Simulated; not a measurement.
# NaBe: one candidate of a structure search

Computed with an electronic-structure code (DFT PBE, scalar-relativistic, plane waves, PAW, unless a step's input says otherwise).

**1. The system as given**

It takes space group P4/nmm (No. 129, tetragonal). The conventional cell has a = 2.725 Å, b = 2.725 Å, c = 7.969 Å, α = 90.00°, β = 90.00°, γ = 90.00°. Na (site symmetry 4mm) has 8 Na at 2.70 to 2.73 Å and 4 Be at 2.80 Å as nearest neighbours. Be (site symmetry 4mm) has 8 Be at 2.73 to 2.79 Å and 4 Na at 2.80 Å as nearest neighbours.

Coordinates:

```
Na Be
1.0
     2.72521    0.00000    0.00000
     0.00000    2.72521    0.00000
     0.00000    0.00000    7.96903
Na Be
2 2
Direct
  0.00000 0.50000 0.38117
  0.50000 0.00000 0.61883
  0.00000 0.50000 0.87354
  0.50000 0.00000 0.12646
```

The cell is invented: species swapped into a database cell of ZrCd (P4/nmm, No. 129), with Be on the Zr sites and Na on the Cd sites. Lengths come from tabulated atomic sizes and are only a guess.

**2. The guess as it stands, on a coarse mesh**

Contents of input.yaml:

```yaml
crystal:
  lattice:
    - [2.7252073, 0.0, 0.0]
    - [0.0, 2.7252073, 0.0]
    - [0.0, 0.0, 7.96902762]
  atoms:
    - { symbol: Na, position: [0.0, 0.5, 0.38116583] }
    - { symbol: Na, position: [0.5, 0.0, 0.61883417] }
    - { symbol: Be, position: [0.0, 0.5, 0.87354416] }
    - { symbol: Be, position: [0.5, 0.0, 0.12645584] }
basis:
  ecutwfc: 420
kpoints:
  mp_grid: { grid: [6, 6, 2] }
hamiltonian:
  xc: pbe
scf:
  occupations: { method: gaussian, width: 0.1 }
  lower_state_search: "off"
output:
  forces: true
  stress: true
  eigenvalues: true
```

Command:

```bash
dft run input.yaml --threads 1 --pin off --max-ram 2048MiB --backend cpu --events-out ev --progress --plain --runs-dir out
```

**Question.** How long does this run take on 1 thread of Arm Neoverse V1, shared host, and how much memory does it need?

About 1.3 s, with a peak of 0.28 GiB.
